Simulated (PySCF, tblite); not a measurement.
# C4H11ClGe2: geometry, infrared bands and NMR shifts

What infrared bands and NMR shifts should C4H11ClGe2 (`[CH3][Ge@@H]([Cl])[GeH2][CH]1CC1`) show?

The runs use tblite 0.8.0 and PySCF 2.14.0, with density-fitted response routines of our own; the level of theory stands in each step. All values are computed, except where a source is named. Atoms count from 0, in the outputs and in this text.

## (1) The molecule as given

18 atoms, charge 0, multiplicity 1; geometry from: force field or distance geometry start.

Bonds of the start (Å): C0–Ge1 1.94, Ge1–Cl2 2.18, Ge1–Ge3 2.38, Ge3–C4 1.92, C4–C5 1.49, C5–C6 1.53, C6–C4 1.49, C0–H7 1.11, C0–H8 1.12, C0–H9 1.11, Ge1–H10 1.56, Ge3–H11 1.55, Ge3–H12 1.55, C4–H13 1.13, C5–H14 1.09, C5–H15 1.11, C6–H16 1.12, C6–H17 1.10.

## (2) Optimising the geometry with GFN2-xTB

The job: settings as JSON, then the geometry in Å.

```
{"job": {"kind": "relax", "xc": "GFN2-xTB", "basis": "xTB"}, "charge": 0, "multiplicity": 1}
C     -3.275200     0.183800     0.295500
Ge    -1.487400    -0.396800     0.767000
Cl    -1.587400    -2.554000     1.051400
Ge    -0.068000     0.236900    -1.030500
C      1.808600     0.104500    -0.632000
C      2.346800    -0.745600     0.461100
C      2.403100     0.778500     0.560100
H     -3.747300    -0.651600    -0.266300
H     -3.889000     0.370200     1.212100
H     -3.221600     1.107000    -0.321100
H     -1.142800     0.315800     2.106700
H     -0.431500    -0.639800    -2.261000
H     -0.408600     1.712100    -1.364800
H      2.464100     0.126100    -1.553900
H      1.700500    -1.249800     1.184300
H      3.360900    -1.172800     0.299500
H      3.400500     1.244300     0.358600
H      1.765500     1.237400     1.327300
```

Launch:

```sh
OMP_NUM_THREADS=1 python probes_run.py task.json out
```

One launch serves the whole session: the jobs run in the order shown.

The program printed:

```text
step      E/eV     max force
  0    -614.56370    1.654
  1    -614.73037    0.844
  2    -614.80194    0.443
  3    -614.82858    0.392
  4    -614.85836    0.357
  5    -614.87708    0.365
  6    -614.89646    0.462
  7    -614.90748    0.355
  8    -614.91640    0.203
  9    -614.92382    0.218
 10    -614.92922    0.143
 11    -614.93213    0.111
 12    -614.93435    0.112
 13    -614.93695    0.119
 14    -614.93949    0.114
 15    -614.94101    0.075
 16    -614.94170    0.058
 17    -614.94221    0.061
 18    -614.94283    0.061
 19    -614.94354    0.062
 20    -614.94425    0.062
 21    -614.94498    0.075
 22    -614.94582    0.083
 23    -614.94674    0.076
 24    -614.94761    0.076
 25    -614.94839    0.067
 26    -614.94916    0.080
 27    -614.95002    0.077
 28    -614.95096    0.080
 29    -614.95193    0.073
 30    -614.95291    0.077
 31    -614.95396    0.086
 32    -614.95507    0.096
 33    -614.95616    0.105
 34    -614.95717    0.082
 35    -614.95815    0.086
 36    -614.95920    0.095
 37    -614.96038    0.090
 38    -614.96153    0.090
 39    -614.96237    0.059
 40    -614.96283    0.052
 41    -614.96316    0.048
 42    -614.96357    0.065
 43    -614.96415    0.073
 44    -614.96484    0.069
 45    -614.96539    0.065
 46    -614.96573    0.036
 47    -614.96596    0.043
 48    -614.96620    0.038
 49    -614.96656    0.045
 50    -614.96682    0.046
 51    -614.96710    0.044
 52    -614.96747    0.057
 53    -614.96801    0.087
 54    -614.96863    0.087
 55    -614.96911    0.057
 56    -614.96942    0.042
 57    -614.96971    0.048
 58    -614.97008    0.055
 59    -614.97052    0.064
 60    -614.97094    0.047
 61    -614.97125    0.046
 62    -614.97150    0.051
 63    -614.97175    0.042
 64    -614.97200    0.049
 65    -614.97220    0.038
 66    -614.97236    0.035
 67    -614.97249    0.038
 68    -614.97263    0.043
 69    -614.97277    0.039
 70    -614.97292    0.022
 71    -614.97300    0.023
 72    -614.97310    0.030
 73    -614.97319    0.029
 74    -614.97329    0.030
 75    -614.97340    0.031
 76    -614.97350    0.024
 77    -614.97359    0.021
 78    -614.97366    0.020
 79    -614.97374    0.023
 80    -614.97383    0.024
 81    -614.97396    0.031
 82    -614.97411    0.030
 83    -614.97422    0.021
 84    -614.97429    0.017
 85    -614.97433    0.015
 86    -614.97437    0.017
 87    -614.97444    0.025
 88    -614.97454    0.031
 89    -614.97468    0.028
 90    -614.97480    0.024
 91    -614.97491    0.026
 92    -614.97500    0.028
 93    -614.97509    0.028
 94    -614.97518    0.020
 95    -614.97527    0.018
 96    -614.97530    0.019
 97    -614.97540    0.024
 98    -614.97550    0.031
 99    -614.97563    0.028
100    -614.97572    0.018
101    -614.97577    0.013
102    -614.97580    0.013
103    -614.97584    0.017
104    -614.97589    0.019
105    -614.97596    0.017
106    -614.97602    0.015
107    -614.97607    0.014
108    -614.97611    0.016
109    -614.97614    0.013
110    -614.97618    0.020
111    -614.97622    0.014
112    -614.97626    0.016
113    -614.97631    0.016
114    -614.97635    0.013
115    -614.97638    0.010
116    -614.97641    0.011
117    -614.97643    0.009
```

The steps of the relaxation: (not every step is listed)

| step | energy from step 0 (eV) | largest force (eV/Å) |
| --- | --- | --- |
| 0 | 0.0000 | 1.6544 |
| 1 | -0.1667 | 0.8444 |
| 2 | -0.2382 | 0.4430 |
| 3 | -0.2649 | 0.3921 |
| 4 | -0.2947 | 0.3570 |
| 5 | -0.3134 | 0.3648 |
| 6 | -0.3328 | 0.4622 |
| 7 | -0.3438 | 0.3550 |
| 8 | -0.3527 | 0.2027 |
| 18 | -0.3791 | 0.0610 |
| 28 | -0.3873 | 0.0805 |
| 38 | -0.3978 | 0.0896 |
| 48 | -0.4025 | 0.0382 |
| 58 | -0.4064 | 0.0550 |
| 68 | -0.4089 | 0.0430 |
| 78 | -0.4100 | 0.0205 |
| 88 | -0.4108 | 0.0306 |
| 98 | -0.4118 | 0.0310 |
| 108 | -0.4124 | 0.0156 |
| 112 | -0.4126 | 0.0156 |
| 113 | -0.4126 | 0.0162 |
| 114 | -0.4126 | 0.0128 |
| 115 | -0.4127 | 0.0103 |
| 116 | -0.4127 | 0.0112 |
| 117 | -0.4127 | 0.0090 |

Distances of close pairs at the start and the end, largest changes first:

| bond | before (Å) | after (Å) | change (Å) |
| --- | --- | --- | --- |
| Ge1–Cl2 | 2.178 | 2.120 | -0.058 |
| Ge1–Ge3 | 2.376 | 2.426 | +0.050 |
| C4–H13 | 1.131 | 1.084 | -0.048 |
| C0–Ge1 | 1.938 | 1.985 | +0.047 |
| Ge3–H11 | 1.554 | 1.513 | -0.041 |
| C6–H16 | 1.119 | 1.080 | -0.039 |
| C5–C6 | 1.528 | 1.490 | -0.039 |
| Ge3–H12 | 1.550 | 1.514 | -0.036 |

The final coordinates are the input of the step that follows.

## (3) Infrared spectrum with GFN2-xTB

The job: settings as JSON, then the geometry in Å.

```
{"job": {"kind": "ir", "xc": "GFN2-xTB", "basis": "xTB"}, "charge": 0, "multiplicity": 1}
C     -3.357671     0.202733     0.409125
Ge    -1.456934    -0.282899     0.709526
Cl    -1.441410    -2.346386     1.197171
Ge     0.007643     0.170605    -1.170727
C      1.906780     0.126668    -0.694330
C      2.351680    -0.738326     0.449732
C      2.339369     0.743024     0.605927
H     -3.741537    -0.313631    -0.467643
H     -3.962193    -0.083318     1.265902
H     -3.463876     1.272133     0.250952
H     -0.991210     0.405795     2.004845
H     -0.247031    -0.788115    -2.312836
H     -0.320357     1.523139    -1.767970
H      2.599729     0.219046    -1.522576
H      1.600302    -1.310219     0.979751
H      3.304903    -1.240606     0.374844
H      3.282577     1.268798     0.638125
H      1.580477     1.177877     1.244245
```

The program printed:

```text
mode    cm-1     km/mol
  1      10.5      0.76
  2      50.0      0.20
  3      63.6      0.41
  4      87.4      2.10
  5     106.2      0.32
  6     114.4      1.53
  7     147.9      6.15
  8     202.8      0.31
  9     231.0      1.37
 10     261.7      3.32
 11     356.5     27.31
 12     364.7     55.24
 13     519.7     30.73
 14     557.1    107.42
 15     566.3    392.41
 16     598.6     15.97
 17     617.5    241.51
 18     680.8     77.41
 19     762.1    122.04
 20     804.7    161.49
 21     807.9      3.21
 22     835.7     12.55
 23     847.3    203.80
 24     958.3      0.06
 25     985.2     11.04
 26    1006.3     25.48
 27    1064.6      1.01
 28    1073.7      0.24
 29    1096.4      0.47
 30    1151.0      0.49
 31    1212.8     12.03
 32    1312.4      6.50
 33    1320.3      4.59
 34    1439.1      0.64
 35    1451.4      0.55
 36    1454.3      0.66
 37    1481.2      2.32
 38    1706.6    425.73
 39    1869.5    419.54
 40    1938.2    582.37
 41    3008.9     20.81
 42    3011.9     23.66
 43    3015.1     19.55
 44    3022.6     21.66
 45    3040.6     16.68
 46    3048.1     28.21
 47    3078.5     20.23
 48    3090.3     67.72
```

Which atoms move in the most intense modes:

| cm⁻¹ | km/mol | atoms |
| --- | --- | --- |
| 566 | 392.4 | H10 47 %, H11 20 % |
| 618 | 241.5 | H10 56 %, H12 30 % |
| 762 | 122.0 | H9 41 %, H8 31 %, C0 17 % |
| 805 | 161.5 | H7 32 %, H10 18 %, H8 15 %, C0 15 % |
| 847 | 203.8 | H11 46 %, H12 45 % |
| 1707 | 425.7 | H10 98 % |
| 1870 | 419.5 | H12 58 %, H11 40 % |
| 1938 | 582.4 | H11 58 %, H12 41 % |

## (4) Shielding tensors: PBE0/pcSseg-1

The job, as its differences from that of step 3:

```diff
@@ -1,2 +1,2 @@
-{"job": {"kind": "ir", "xc": "GFN2-xTB", "basis": "xTB"}, "charge": 0, "multiplicity": 1}
+{"job": {"kind": "nmr", "xc": "PBE0", "basis": "pcSseg-1"}, "charge": 0, "multiplicity": 1}
 C     -3.357671     0.202733     0.409125
```

Method: GIAO PBE0/pcSseg-1 NMR shielding, non-relativistic, gas phase.

The program printed:

```text
coarse grid: 69064 points
cycle   1  E = -4771.7966579299  dE = -6.989e-01  |g| = 1.266e+00  |ddm| = 3.931e+00
cycle   2  E = -4771.7185684339  dE =  7.809e-02  |g| = 1.348e+00  |ddm| = 1.460e+00
cycle   3  E = -4771.9275256807  dE = -2.090e-01  |g| = 1.321e-01  |ddm| = 9.839e-01
cycle   4  E = -4771.9308151254  dE = -3.289e-03  |g| = 3.880e-02  |ddm| = 1.620e-01
cycle   5  E = -4771.9311861572  dE = -3.710e-04  |g| = 8.309e-03  |ddm| = 4.407e-02
cycle   6  E = -4771.9312017444  dE = -1.559e-05  |g| = 2.468e-03  |ddm| = 1.030e-02
cycle   7  E = -4771.9312033552  dE = -1.611e-06  |g| = 3.258e-04  |ddm| = 2.686e-03
final grid: 141752 points
cycle   8  E = -4771.9312884386  dE = -8.480e-08  |g| = 3.413e-04  |ddm| = 2.290e-03
cycle   9  E = -4771.9312884316  dE =  6.943e-09  |g| = 4.265e-04  |ddm| = 7.137e-04
cycle  10  E = -4771.9312884626  dE = -3.099e-08  |g| = 3.867e-05  |ddm| = 3.472e-04
cycle  11  E = -4771.9312884628  dE = -2.328e-10  |g| = 8.038e-06  |ddm| = 4.209e-05
converged SCF energy = -4771.9312884628

GIAO shielding tensors (ppm)
atom      isotropic    diamagn.    paramagn.     s11        s22        s33       span
  0 C      181.017     250.112     -69.095    162.100    184.993    195.958     33.858
  1 Ge    1338.537    2757.212   -1418.675   1175.299   1321.009   1519.304    344.004
  2 Cl    1009.214    1149.506    -140.291    945.131   1022.935   1059.578    114.447
  3 Ge    1526.114    2754.921   -1228.806   1426.726   1492.841   1658.775    232.049
  4 C      190.506     254.308     -63.802    160.917    178.144    232.458     71.541
  5 C      181.666     252.949     -71.282    149.551    176.152    219.296     69.745
  6 C      183.154     253.257     -70.103    153.522    176.414    219.526     66.004
  7 H       30.776      29.046       1.730     25.892     28.573     37.862     11.971
  8 H       30.700      27.352       3.347     25.322     27.832     38.945     13.623
  9 H       31.378      29.674       1.704     25.620     28.339     40.176     14.556
 10 H       26.011      29.464      -3.453     20.161     21.708     36.164     16.003
 11 H       27.448      29.704      -2.255     20.724     22.519     39.102     18.378
 12 H       27.626      30.062      -2.436     20.262     22.919     39.696     19.433
 13 H       31.554      31.562      -0.007     23.132     27.491     44.040     20.908
 14 H       31.123      32.127      -1.004     22.368     30.318     40.682     18.314
 15 H       30.911      29.972       0.938     24.411     26.045     42.276     17.866
 16 H       30.963      29.992       0.971     24.499     25.961     42.428     17.929
 17 H       31.351      32.436      -1.084     23.576     31.251     39.227     15.651
```

Run time: 2 min. Hardware: 1 thread of Arm Neoverse N1, shared host; peak memory 1.1 GiB.

Shifts follow as δ = σ(reference) − σ, with reference shieldings (ppm) from runs at the same level and on the same kind of geometry: ¹H TMS 31.72, ¹³C TMS 186.9, ⁷³Ge GeMe4 1331, ³⁵Cl HCl 950. The references are single molecules in the gas phase. Atoms listed in one row are averaged.

| atoms | environment | σ (ppm) | δ (ppm) |
| --- | --- | --- | --- |
| C0 | methyl carbon bonded to Ge | 181.0 | 5.9 |
| C5 | three-membered-ring carbon | 181.7 | 5.3 |
| C6 | three-membered-ring carbon | 183.2 | 3.8 |
| C4 | three-membered-ring carbon | 190.5 | -3.6 |
| H10 | hydrogen on a germanium bonded to C, Cl, Ge | 26.01 | 5.71 |
| H11 | hydrogen on a germanium bonded to C, Ge | 27.45 | 4.27 |
| H12 | hydrogen on a germanium bonded to C, Ge | 27.63 | 4.09 |
| H15 | hydrogen on a three-membered-ring carbon | 30.91 | 0.81 |
| H7, H8, H9 | hydrogen on a methyl carbon bonded to Ge | 30.95 | 0.77 |
| H16 | hydrogen on a three-membered-ring carbon | 30.96 | 0.75 |
| H14 | hydrogen on a three-membered-ring carbon | 31.12 | 0.59 |
| H17 | hydrogen on a three-membered-ring carbon | 31.35 | 0.37 |
| H13 | hydrogen on a three-membered-ring carbon | 31.55 | 0.16 |
| Ge1 | germanium bonded to C, Cl, Ge, H | 1339 | -8 |
| Ge3 | germanium bonded to C, Ge, 2 H | 1526 | -195 |
| Cl2 | chlorine bonded to Ge | 1009 | -59 |

Charges from the same density, by scheme (e):

| atoms | Mulliken | IAO | Hirshfeld | ESP fit |
| --- | --- | --- | --- | --- |
| C0 | -0.52 | -0.67 | -0.20 | -0.68 |
| Ge1 | 0.32 | 0.57 | 0.30 | 0.46 |
| Cl2 | -0.34 | -0.33 | -0.17 | -0.24 |
| Ge3 | 0.31 | 0.37 | 0.25 | 0.16 |
| C4 | -0.54 | -0.37 | -0.12 | -0.26 |
| C5 | -0.19 | -0.28 | -0.09 | -0.25 |
| C6 | -0.19 | -0.28 | -0.09 | -0.30 |

Mayer bond orders: C0–Ge1 1.03, Ge1–Cl2 0.92, Ge1–Ge3 0.91, Ge3–C4 0.89, C4–C5 0.93, C5–C6 0.98, C6–C4 0.93.

Ring of atoms C4, C5, C6: NICS(0) -44.7, NICS(1) -8.5, NICS(1)zz -26.1 ppm (means of both faces).

In rings of three or four atoms NICS is ruled by the nearby σ bonds, so it says little on aromaticity.

The fields below are evaluated on a grid from the run's orbitals.

Frontier orbitals at PBE0/pcSseg-1, with the share of their density that lies nearest to each atom:

| orbital | energy (eV) | lies on |
| --- | --- | --- |
| HOMO | -7.89 | Cl2 28 %; Ge1, Ge3 about 18 % each; C0, C4 about 6 % each |
| LUMO | -0.14 | Ge1 30 %; Cl2 21 %; H12 13 % |

ELF in a plane through or near 6 of the atoms.

Ten even steps from '0' (0.00) to '9' (1.00):
```
0000000000000000000000000000
0000000000000000000000000000
0000000000000000000000000000
0000000000000110000000000000
0000000110001232000000000000
0000003996012343100000000000
0000008999331322200003200000
0000006999682662410169930000
0000000682193535742389950000
0000000147564467215779820000
0000002346510372553866520000
0000037731640031671558982000
0000026765882012112228992000
0000001224882001221001630000
0000000001440000111000000000
0000000000000000000000000000
0000000000000000000000000000
0000000000000000000000000000
0000000000000000000000000000
0000000000000000000000000000
```
The map spans 13.2 Å across and 9.8 Å up, centred on the molecule. Atoms in the plane (x, y in Å): Ge1 (1.5, -0.6), Ge3 (-0.1, 1.3), C4 (-2.0, 0.7), C5 (-2.3, -0.7), H7 (3.7, 0.7), H13 (-2.7, 1.5).

On the surface of density 0.002 e/bohr³ the electrostatic potential runs from -0.70 V near Cl2 to 1.06 V near H10.

## (5) Outcome

| quantity | value |
| --- | --- |
| strongest single infrared mode (GFN2-xTB) | 1938 cm⁻¹, 582 km/mol |
| zero-point energy (GFN2-xTB) | 80.7 kcal/mol |
| ¹³C shifts against TMS (PBE0/pcSseg-1) | 5.9, 5.3, 3.8, -3.6 ppm |
| ¹H shifts against TMS (PBE0/pcSseg-1, means over atoms taken as alike) | 5.71, 4.27, 4.09, 0.81, 0.77, 0.75, 0.59, 0.37, 0.16 ppm |
| ⁷³Ge shifts against GeMe4 (PBE0/pcSseg-1) | -8, -195 ppm |
| ³⁵Cl shifts against HCl (PBE0/pcSseg-1) | -59 ppm |
| surface potential, least and greatest | -0.70 V and 1.06 V |

The optimisation took 117 steps and gained 0.413 eV; among the close pairs (by a distance rule), Ge1–Cl2 changed most, from 2.178 to 2.120 Å. No mode is imaginary among the 48: a minimum at this level. The strongest single mode, at 1938 cm⁻¹, moves mainly H11 and H12. GFN2-xTB is a fitted tight-binding method: band positions and strengths are rough. Its intensities can rank the bands wrongly. At PBE0/pcSseg-1: The largest span, 344 ppm, is at Ge1, where the paramagnetic term is -1419 ppm. Spin-orbit coupling is left out, which matters for shieldings and couplings at and beside the heavy atoms.
